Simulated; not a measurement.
# TaBiBr5: a trial structure relaxed, part 2 of 3

Where does TaBiBr5 go from the start given, YbGa5Co type (P4/mmm, No. 123)?

DFT PBE, scalar-relativistic, plane waves, PAW. The steps go on from the part before.

## 4. Full relaxation

input.yaml

```yaml
crystal:
  lattice:
    - [4.8242170384, 0.0, 0.0]
    - [0.0, 4.8242170384, 0.0]
    - [0.0, 0.0, 8.2553825251]
  atoms:
    - { symbol: Ta, position: [0.0, 0.0, 0.0], spin: 2.37 }
    - { symbol: Bi, position: [0.0, 0.0, 0.5], spin: 0.16 }
    - { symbol: Br, position: [0.5, 0.5, 0.0] }
    - { symbol: Br, position: [0.5, 0.0, 0.2769065577] }
    - { symbol: Br, position: [0.0, 0.5, 0.2769065577] }
    - { symbol: Br, position: [0.5, 0.0, 0.7230934423] }
    - { symbol: Br, position: [0.0, 0.5, 0.7230934423] }
basis:
  ecutwfc: 420
kpoints:
  mp_grid: { grid: [8, 8, 6] }
hamiltonian:
  xc: pbe
scf:
  occupations: { method: gaussian, width: 0.1 }
output:
  forces: true
  stress: true
  eigenvalues: true
  populations: true
  write_density: true
  write_potential: true
  elf: true
  volumetric_format: npy
magnetization:
  spin_polarized: true
relax:
  adjacent_minimum: "off"
  f_tol: 0.01
  max_steps: 80
  cell: { stress_tol: 0.05 }
```

Run with:

```
dft run input.yaml --threads 1 --pin off --max-ram 2560MiB --backend cpu --events-out ev --progress --plain --runs-dir out
```

The program printed:

```text
Warning: RAYON_NUM_THREADS=1 ignored (pool sized by the plan → 1); use --threads N
Engine: dft, aarch64-unknown-linux-gnu
Pseudopotentials: kind: paw
Pseudopotential: Ta, paw, valence charge 13, recommended cutoff 420 eV (normal), Ta.paw
Pseudopotential: Bi, paw, valence charge 15, recommended cutoff 420 eV (normal), Bi.paw
Pseudopotential: Br, paw, valence charge 7, recommended cutoff 420 eV (normal), Br.paw
Functional definition: PBE
  parameter kappa = 0.804
  parameter beta = 0.06672455060314922
  exchange = pbe_x(kappa = kappa, mu = beta*pi^2/3)
  correlation = pbe_c(beta = beta)
Crystal: 7 atoms, lattice volume = 192.128 Å³
Basis set: ecut = 420 eV, 3695 PW (Γ), exchange–correlation on 72×72×120 points (8 copies of the dense FFT grid, shifted against one another)
Bands: 40, of which v1, the nominal top of the filled ones, is band 32 counted from 1 (31 counted from 0)
Symmetry: 16 space group operations
Space group: P4/mmm (ITA 123), of the structure as read, at distance tolerance 5.8e-5 Å
Magnetic group: BNS 123.339 (UNI 999), of the structure as read, at distance tolerance 5.8e-5 Å
k-points: 60 of 384
Non-local potential: Ta, projectors of the file, l = 0: 3, l = 1: 2, l = 2: 2, l = 3: 1
Non-local potential: Bi, projectors of the file, l = 0: 2, l = 1: 2, l = 2: 2, l = 3: 2
Non-local potential: Br, projectors of the file, l = 0: 2, l = 1: 2, l = 2: 2
PAW form: soft (Blöchl's): semilocal exchange-correlation on the pseudo side does not see the compensation charge
PAW one-centre angular grid: Ta, 590 points (default); XC on 64 Gauss nodes
PAW one-centre angular grid: Bi, 590 points (default); XC on 64 Gauss nodes
PAW one-centre angular grid: Br, 110 points (default); XC on 64 Gauss nodes
Initial density: superposition of atomic densities (chi_scale 0.1, normalization cell, long waves kept (reshape's long-wave potential 0.13 eV rms))
Starting moments: Σ|m| = 2.53 μB on 2 of 7 sites
Initial wavefunctions: pseudopotential atomic-orbital guess
Functional: x = pbe(κ = 0.804, μ = 0.2195149727645171), c = pbe(β = 0.06672455060314922)
SCF iter   1: F=—  HF=-36242.576906 eV  |F-HF|=—  |Δ(HF+E_count)|=         —  Δρ=1.53e-2 (↑1.53e-2 ↓1.09e-2)  dr2=4.14e0  dr2_m=4.15e-2  M=2.756 μB ∫|m|=2.958 μB  β_m=0.30  ethr=3.10e-3  ⟨swp⟩=8.6  Hψ=23045  notcnv=0
Mixer restart at iter 1: flushing history
preconditioner: auto → Kerker (q_TF=auto, 2.266 Å⁻¹)  [metal: Δε(μ)=0.000 eV  Ē_g=7.616 eV  σ=0.100 eV  W_gap=0.00  n_scr=36 (ndim 8)  ℏωp=18.0 eV  f_vac=0.024  D(μ)=6.58/eV (n_scr^D=46)]
spin=Collinear: Kerker preconditioning applied to the charge; magnetization (m = ρ↑ − ρ↓) channel mixes plain (no charge-response kernel on spin).
SCF iter   2: F=—  HF=-36242.724318 eV  |F-HF|=—  |Δ(HF+E_count)|=   1.47e-1  Δρ=1.17e-2 (↑1.17e-2 ↓8.30e-3)  dr2=2.82e0  dr2_m=2.75e-2  M=2.817 μB ∫|m|=3.060 μB  β_m=0.65  ethr=3.10e-3  ⟨swp⟩=1.6  Hψ=5970  notcnv=0  defer=25
SCF iter   3: F=—  HF=-36242.461323 eV  |F-HF|=—  |Δ(HF+E_count)|=   2.63e-1  Δρ=3.43e-3 (↑3.43e-3 ↓2.39e-3)  dr2=2.01e-1  dr2_m=4.40e-3  M=2.895 μB ∫|m|=3.344 μB  β_m=0.82  ethr=3.10e-3  ⟨swp⟩=3.1  Hψ=9346  notcnv=0  defer=102
SCF iter   4: F=—  HF=-36242.533892 eV  |F-HF|=—  |Δ(HF+E_count)|=         —  Δρ=1.95e-3 (↑1.95e-3 ↓9.08e-4)  dr2=3.30e-2  dr2_m=9.33e-4  M=2.814 μB ∫|m|=3.274 μB  β_m=0.82  ethr=3.19e-4  ⟨swp⟩=2.5  Hψ=8470  notcnv=0  defer=98
Mixer restart at iter 4: flushing history
SCF iter   5: F=—  HF=-36242.537468 eV  |F-HF|=—  |Δ(HF+E_count)|=   3.58e-3  Δρ=7.21e-4 (↑7.21e-4 ↓6.27e-4)  dr2=7.00e-3  dr2_m=7.79e-5  M=2.814 μB ∫|m|=3.283 μB  β_m=0.91  ethr=5.25e-5  ⟨swp⟩=1.7  Hψ=5499  notcnv=0  defer=98
SCF iter   6: F=—  HF=-36242.539959 eV  |F-HF|=—  |Δ(HF+E_count)|=   2.49e-3  Δρ=6.76e-4 (↑6.76e-4 ↓1.86e-4)  dr2=4.03e-3  dr2_m=1.83e-4  M=2.831 μB ∫|m|=3.316 μB  β_m=0.96  ethr=1.11e-5  ⟨swp⟩=2.2  Hψ=6921  notcnv=0  defer=99
SCF iter   7: F=—  HF=-36242.540628 eV  |F-HF|=—  |Δ(HF+E_count)|=   6.69e-4  Δρ=1.57e-4 (↑1.57e-4 ↓1.24e-4)  dr2=6.56e-4  dr2_m=3.34e-6  M=2.830 μB ∫|m|=3.314 μB  β_m=0.98  ethr=6.39e-6  ⟨swp⟩=1.7  Hψ=5141  notcnv=0  defer=99
SCF iter   8: F=—  HF=-36242.540885 eV  |F-HF|=—  |Δ(HF+E_count)|=   2.57e-4  Δρ=7.08e-5 (↑7.08e-5 ↓5.65e-5)  dr2=1.60e-4  dr2_m=1.16e-6  M=2.830 μB ∫|m|=3.314 μB  β_m=0.99  ethr=1.04e-6  ⟨swp⟩=2.0  Hψ=6248  notcnv=0  defer=99
SCF iter   9: F=—  HF=-36242.540965 eV  |F-HF|=—  |Δ(HF+E_count)|=   7.99e-5  Δρ=5.59e-5 (↑5.59e-5 ↓2.60e-5)  dr2=5.91e-5  dr2_m=1.07e-6  M=2.830 μB ∫|m|=3.314 μB  β_m=0.99  ethr=2.54e-7  ⟨swp⟩=2.0  Hψ=6547  notcnv=0  defer=99
SCF iter  10: F=—  HF=-36242.540983 eV  |F-HF|=—  |Δ(HF+E_count)|=   1.78e-5  Δρ=3.14e-5 (↑3.14e-5 ↓1.04e-5)  dr2=1.03e-5  dr2_m=3.00e-7  M=2.830 μB ∫|m|=3.314 μB  β_m=1.00  ethr=9.38e-8  ⟨swp⟩=2.0  Hψ=6306  notcnv=0  defer=99
SCF iter  11: F=—  HF=-36242.540985 eV  |F-HF|=—  |Δ(HF+E_count)|=   2.28e-6  Δρ=5.30e-6 (↑5.30e-6 ↓4.73e-6)  dr2=5.49e-7  dr2_m=6.94e-9  M=2.829 μB ∫|m|=3.313 μB  β_m=1.00  ethr=1.63e-8  ⟨swp⟩=2.0  Hψ=6605  notcnv=0  defer=99
SCF iter  12: F=—  HF=-36242.540985 eV  |F-HF|=—  |Δ(HF+E_count)|=   2.35e-7  Δρ=2.67e-6 (↑2.67e-6 ↓1.69e-6)  dr2=1.23e-7  dr2_m=1.73e-9  M=2.829 μB ∫|m|=3.313 μB  β_m=1.00  ethr=8.72e-10  ⟨swp⟩=2.0  Hψ=6926  notcnv=0  defer=99
SCF iter  13: F=-36242.540985 eV  HF=-36242.540985 eV  |F-HF|=1.36e-8  |Δ(HF+E_count)|=   3.19e-8  Δρ=1.52e-6 (↑1.52e-6 ↓4.51e-7)  dr2=1.81e-8  dr2_m=9.52e-10  M=2.829 μB ∫|m|=3.313 μB  ethr=1.59e-10  ⟨swp⟩=13.8  Hψ=36323  notcnv=0
SCF 1 converged in 13 iterations: F = -36242.540985 eV  dr2 = 1.81e-8
relax step   1: F+E_penalty+E_count = -36242.54098516 eV  Δ(F+E_penalty+E_count) = +0.000e0 eV  max|allowed force component| = 6.925e-3 eV/Å  Δτ_max = 0.0000 Å  P = -0.062 GPa  Ω = 192.128 Å³  (13 SCF iters, dr2 threshold 1.00e-7 eV, accepted)
[... 17 lines left out ...]
relax step   2: F+E_penalty+E_count = -36242.54114088 eV  Δ(F+E_penalty+E_count) = -1.557e-4 eV  max|allowed force component| = 1.665e-3 eV/Å  Δτ_max = 0.0022 Å  P = -0.002 GPa  Ω = 191.804 Å³  energy of the carried Pulay correction = +4.484e-5 eV  (9 SCF iters, dr2 threshold 1.48e-8 eV, accepted)
[... 12 lines left out ...]
relax step   3: F+E_penalty+E_count = -36242.54109412 eV  Δ(F+E_penalty+E_count) = +4.676e-5 eV  max|allowed force component| = 1.662e-3 eV/Å  Δτ_max = 0.0000 Å  P = -0.002 GPa  Ω = 191.804 Å³  stress off target by 1.52e-2 GPa  SCF on the basis re-selected at this cell (its energy is not comparable with the rows above)  (6 SCF iters)
basis re-selected at this cell: Δ(F+E_penalty+E_count) = +4.676e-5 eV, ΔP = +0.000 GPa vs the last step (what re-selecting the basis moved, of the pressure what is left beyond the Pulay correction that the steps carried, after the strain that the cell walked since its last selection, with what the two solves' SCF thresholds leave and, on support functions, any second-order correction that the steps lacked; it is no measure of the basis error at this ecutwfc). This SCF's stress stands 1.52e-2 GPa from its target on what of the cell is left free (relax.cell.stress_tol is 5.00e-2 GPa) and its largest allowed force component is 1.66e-3 eV/Å (relax.f_tol is 1.00e-2 eV/Å): within both
SCF converged after 6 iterations
Magnetization: 2.8289 μB (32.9145 up, 30.0855 down)
Absolute magnetization: 3.3115 μB (∫|ρ↑−ρ↓|, with the PAW one-centre terms)
Spin contamination: 0.1009 ħ² per cell (⟨S²⟩ above its minimum at these occupations)
Per-site moments (μB) at R_I (Å): [(2.1513296394884645, 1.369603481645517), (0.16612514579627233, 1.251754266194392), (-0.10733129254300722, 1.369603481645517), (-0.02351117774202433, 1.251754266194392), (-0.023511177742024835, 1.251754266194392), (-0.023511177742024304, 1.251754266194392), (-0.023511177742024898, 1.251754266194392)]
Free energy (F): -36242.541094 eV
Harris-Foulkes:  -36242.541094 eV  (|F-HF|=7.28e-12)
Internal energy: -36242.517934 eV  (E = F + TS)
E sigma→0 (E₀):  -36242.529514 eV
Entropy (-TS):   -0.023160 eV (-3.309 meV/atom)
Fermi energy:    7.241558 eV
--- Per-component energies (eV) ---
  E_band       = -402.918900
  E_kinetic    = 1328.062123
  E_local      = -3576.366158  (includes V_loc(G=0)·N_el)
  E_nonlocal   = 927.659250
  E_hartree    = 1116.406180
  E_xc         = -1686.414244
  E_vxc        = -858.716813  (∫ρ·V_xc dr)
  E_paw        = -30292.545444  (= ΣΔE_a)
  E_vpaw       = -456.369397  (= ΣTr[D̂ρ^β])
  E_aug_tail   = -0.000267  (compensation charges beyond the density's cutoff)
  E_ewald      = -4059.319373
  E_smearing   = -0.023160  (= −TS)
  E_closure    = -0.000000  (closes the sum)
  Σ components = -36242.541094   (vs F -36242.541094, Δ=0.00e0)
--- Forces (eV/Å), atoms counted from 1 ---
  atom   1  Ta    -0.00000000     0.00000000     0.00000000
  atom   2  Bi    -0.00000000    -0.00000000     0.00000000
  atom   3  Br     0.00000000    -0.00000000     0.00000000
  atom   4  Br     0.00000000     0.00000000    -0.00166249
  atom   5  Br     0.00000000     0.00000000    -0.00166249
  atom   6  Br     0.00000000     0.00000000     0.00166249
  atom   7  Br     0.00000000     0.00000000     0.00166249
  max |Σ_I F_I| component: 1.04e-17 eV/Å
--- Stress (GPa, compression-positive) ---
        0.005102       0.000000       0.000000
        0.000000       0.005102       0.000000
        0.000000       0.000000      -0.015162
  P = ⅓ Tr σ = -0.0017 GPa (-0.017 kbar)
--- Band table (eV; the first three rows and the last of 120) ---
  k-point 0 ↑: bands = ["-62.5557", "-29.1260", "-29.1114", "-29.1114", "-16.7054", "-16.6908", "-16.6866", "-16.6866", "-16.6832", "-8.8016", "-8.1832", "-7.3057", "-7.1737", "-6.9607", "-3.5564", "2.0435", "2.0435", "2.8985", "2.8985", "2.9967", "3.1198", "3.4323", "4.3449", "4.3449", "5.1072", "5.7443", "5.7443", "5.9865", "6.0215", "6.0215", "6.2907", "6.7081", "6.9253", "7.0787", "7.4773", "7.4773", "7.6992", "8.4412", "8.4412", "12.2956"]
[... 3 lines left out ...]
--- Relaxed structure (2 steps of the walk, 2 accepted, 1 SCFs on fresh bases) ---
  F+E_penalty+E_count = -36242.54109412 eV   max|allowed force component| = 1.662e-3 eV/Å   (the final SCF, on the basis selected at the relaxed cell)
  cell:  # Å, volume = 191.8039 Å³
    - [4.82012394762096, 0.0, 0.0]
    - [0.0, 4.82012394762096, 0.0]
    - [0.0, 0.0, 8.255455379912624]
  atoms:
    - { symbol: Ta, position: [-9.980531188051554e-36, 1.7822377121520634e-36, 0.0] }
    - { symbol: Bi, position: [7.485398391038665e-36, -7.128950848608252e-37, 0.5] }
    - { symbol: Br, position: [0.5, 0.5, 0.0] }
    - { symbol: Br, position: [0.5, 6.77250330617784e-36, 0.2766393127198393] }
    - { symbol: Br, position: [3.243672636116755e-35, 0.5, 0.2766393127198393] }
    - { symbol: Br, position: [0.5, -3.208027881873714e-36, 0.7233606872801607] }
    - { symbol: Br, position: [8.73296478954511e-36, 0.5, 0.7233606872801607] }
--- Löwdin populations: 7 sites ---
  site symbol       q [e]    m [muB]
     0     Ta     12.1923     2.7024
     1     Bi     14.2248     0.3148
     2     Br      7.3169    -0.1297
     3     Br      7.2354    -0.0324
     4     Br      7.2354    -0.0324
     5     Br      7.2354    -0.0324
     6     Br      7.2354    -0.0324
  spilling = 0.005148 (of n_electrons = 63.000000)
```

It took 3.7 min on 1 thread of Arm Neoverse V1, shared host; peak memory 0.92 GiB.

Step by step:

| step | energy from step 1 (eV/cell) | largest force component (eV/Å) | pressure (GPa) | volume (Å³) |
| --- | --- | --- | --- | --- |
| 1 | 0.0000 | 0.0069 | -0.06 | 192.13 |
| 2 | -0.0002 | 0.0017 | 0.00 | 191.80 |
| 3 | -0.0001 | 0.0017 | 0.00 | 191.80 |

Step 1 is the start. Step 3 repeats the geometry before it on a plane-wave basis chosen anew for that cell, so its energy need not be comparable with the rows above.

|  | before | after | change |
| --- | --- | --- | --- |
| a (Å) | 4.824 | 4.820 | -0.1 % |
| b (Å) | 4.824 | 4.820 | -0.1 % |
| c (Å) | 8.255 | 8.255 | 0.0 % |
| volume (Å³/atom) | 27.45 | 27.40 | -0.2 % |
| shortest distance (Å) | 3.035 | 3.035 | 0.0 % |
| space group (0.01 Å) | P4/mmm | P4/mmm | same |

The run keeps the 16 symmetry operations of the start, so it could not have lowered the symmetry.

Site by site:

```csv
atom,moment in the atom's sphere (μB),Löwdin electrons
Ta1,2.15,12.19
Bi2,0.17,14.22
Br3,-0.11,7.32
Br4,-0.02,7.24
Br5,-0.02,7.24
Br6,-0.02,7.24
Br7,-0.02,7.24
```

The Löwdin counts miss 0.32 of the 63 electrons, which the atomic orbitals do not span, so they are no charges.

Density in a lattice plane of the grid's cell (edges 4.82 and 8.26 Å, at 0.000 of the third edge), which holds Ta and Bi and Br.

Values in e/Å³, 12 rows by 8 columns:
```
2.77 0.97 0.14 0.09 0.09 0.09 0.14 0.97
0.16 0.12 0.16 0.45 0.74 0.45 0.16 0.12
0.06 0.07 0.30 1.07 0.38 1.07 0.30 0.07
0.16 0.14 0.28 1.01 0.96 1.01 0.28 0.14
2.90 1.04 0.23 0.26 0.36 0.26 0.23 1.04
8.19 3.84 0.32 0.08 0.07 0.08 0.32 3.84
2.90 1.04 0.23 0.26 0.36 0.26 0.23 1.04
0.16 0.14 0.28 1.01 0.96 1.01 0.28 0.14
0.06 0.07 0.30 1.07 0.38 1.07 0.30 0.07
0.16 0.12 0.16 0.45 0.74 0.45 0.16 0.12
2.77 0.97 0.14 0.09 0.09 0.09 0.14 0.97
3.03 3.51 0.26 0.05 0.03 0.05 0.26 3.51
```
Columns run along the first of these edges and rows up along the second, over one cell in 8 and 12 even steps from the bottom left corner. Atoms in the plane (fractional): Ta at (1.00, 0.00), Bi at (0.00, 0.50), Br at (0.50, 0.28), Br at (0.50, 0.72).

ELF in the same plane.

Ten even steps from ' ' (0.00) to '@' (0.85):
```
**%%##--::..      ..::--##%%
%%**--..::--======--::..--**
==--::::++%%@@@@@@%%++::::--
::::::==%%@@@@##@@@@%%==::::
......++@@@@::  ::@@@@++....
......==@@@@..  ..@@@@==....
----::--##@@%%##%%@@##--::--
++++==--==##@@@@@@##==--==++
..::++==::::--==--::::==++::
**..====::..      ..::====..
..::++==::::--==--::::==++::
++++==--==##@@@@@@##==--==++
----::--##@@%%##%%@@##--::--
......==@@@@..  ..@@@@==....
......++@@@@::  ::@@@@++....
::::::==%%@@@@##@@@@%%==::::
==--::::++%%@@@@@@%%++::::--
%%**--..::--======--::..--**
**%%##--::..      ..::--##%%
  ++%%++--..      ..--++%%++
```
Columns run along the first of these edges and rows up along the second, over one cell in 14 and 20 even steps from the bottom left corner. Atoms in the plane (fractional): Ta at (1.00, 0.00), Bi at (0.00, 0.50), Br at (0.50, 0.28), Br at (0.50, 0.72).

Both are smooth fields of the valence electrons: close to the nuclei they are not physical.

Spin density (up less down) in a lattice plane of the grid's cell (edges 4.82 and 8.26 Å, at 0.000 of the third edge), which holds Ta and Bi and Br.

Ten even steps from ' ' (-0.01 e/Å³) to '@' (0.46 e/Å³):
```
******--..          ..--****
@@**--....          ....--**
--::....              ....::
....                      ..
                            
                            
                            
                            
                            
                            
                            
                            
                            
                            
                            
....                      ..
--::....              ....::
@@**--....          ....--**
******--..          ..--****
==++@@++::..      ..::++@@++
```
Columns run along the first of these edges and rows up along the second, over one cell in 14 and 20 even steps from the bottom left corner. Atoms in the plane (fractional): Ta at (1.00, 0.00), Bi at (0.00, 0.50), Br at (0.50, 0.28), Br at (0.50, 0.72).

Outside the cores ELF peaks at 0.92 beside Br, off the lines to its neighbours, 0.8 Å from Br.

(Continued in part 3 of 3.)
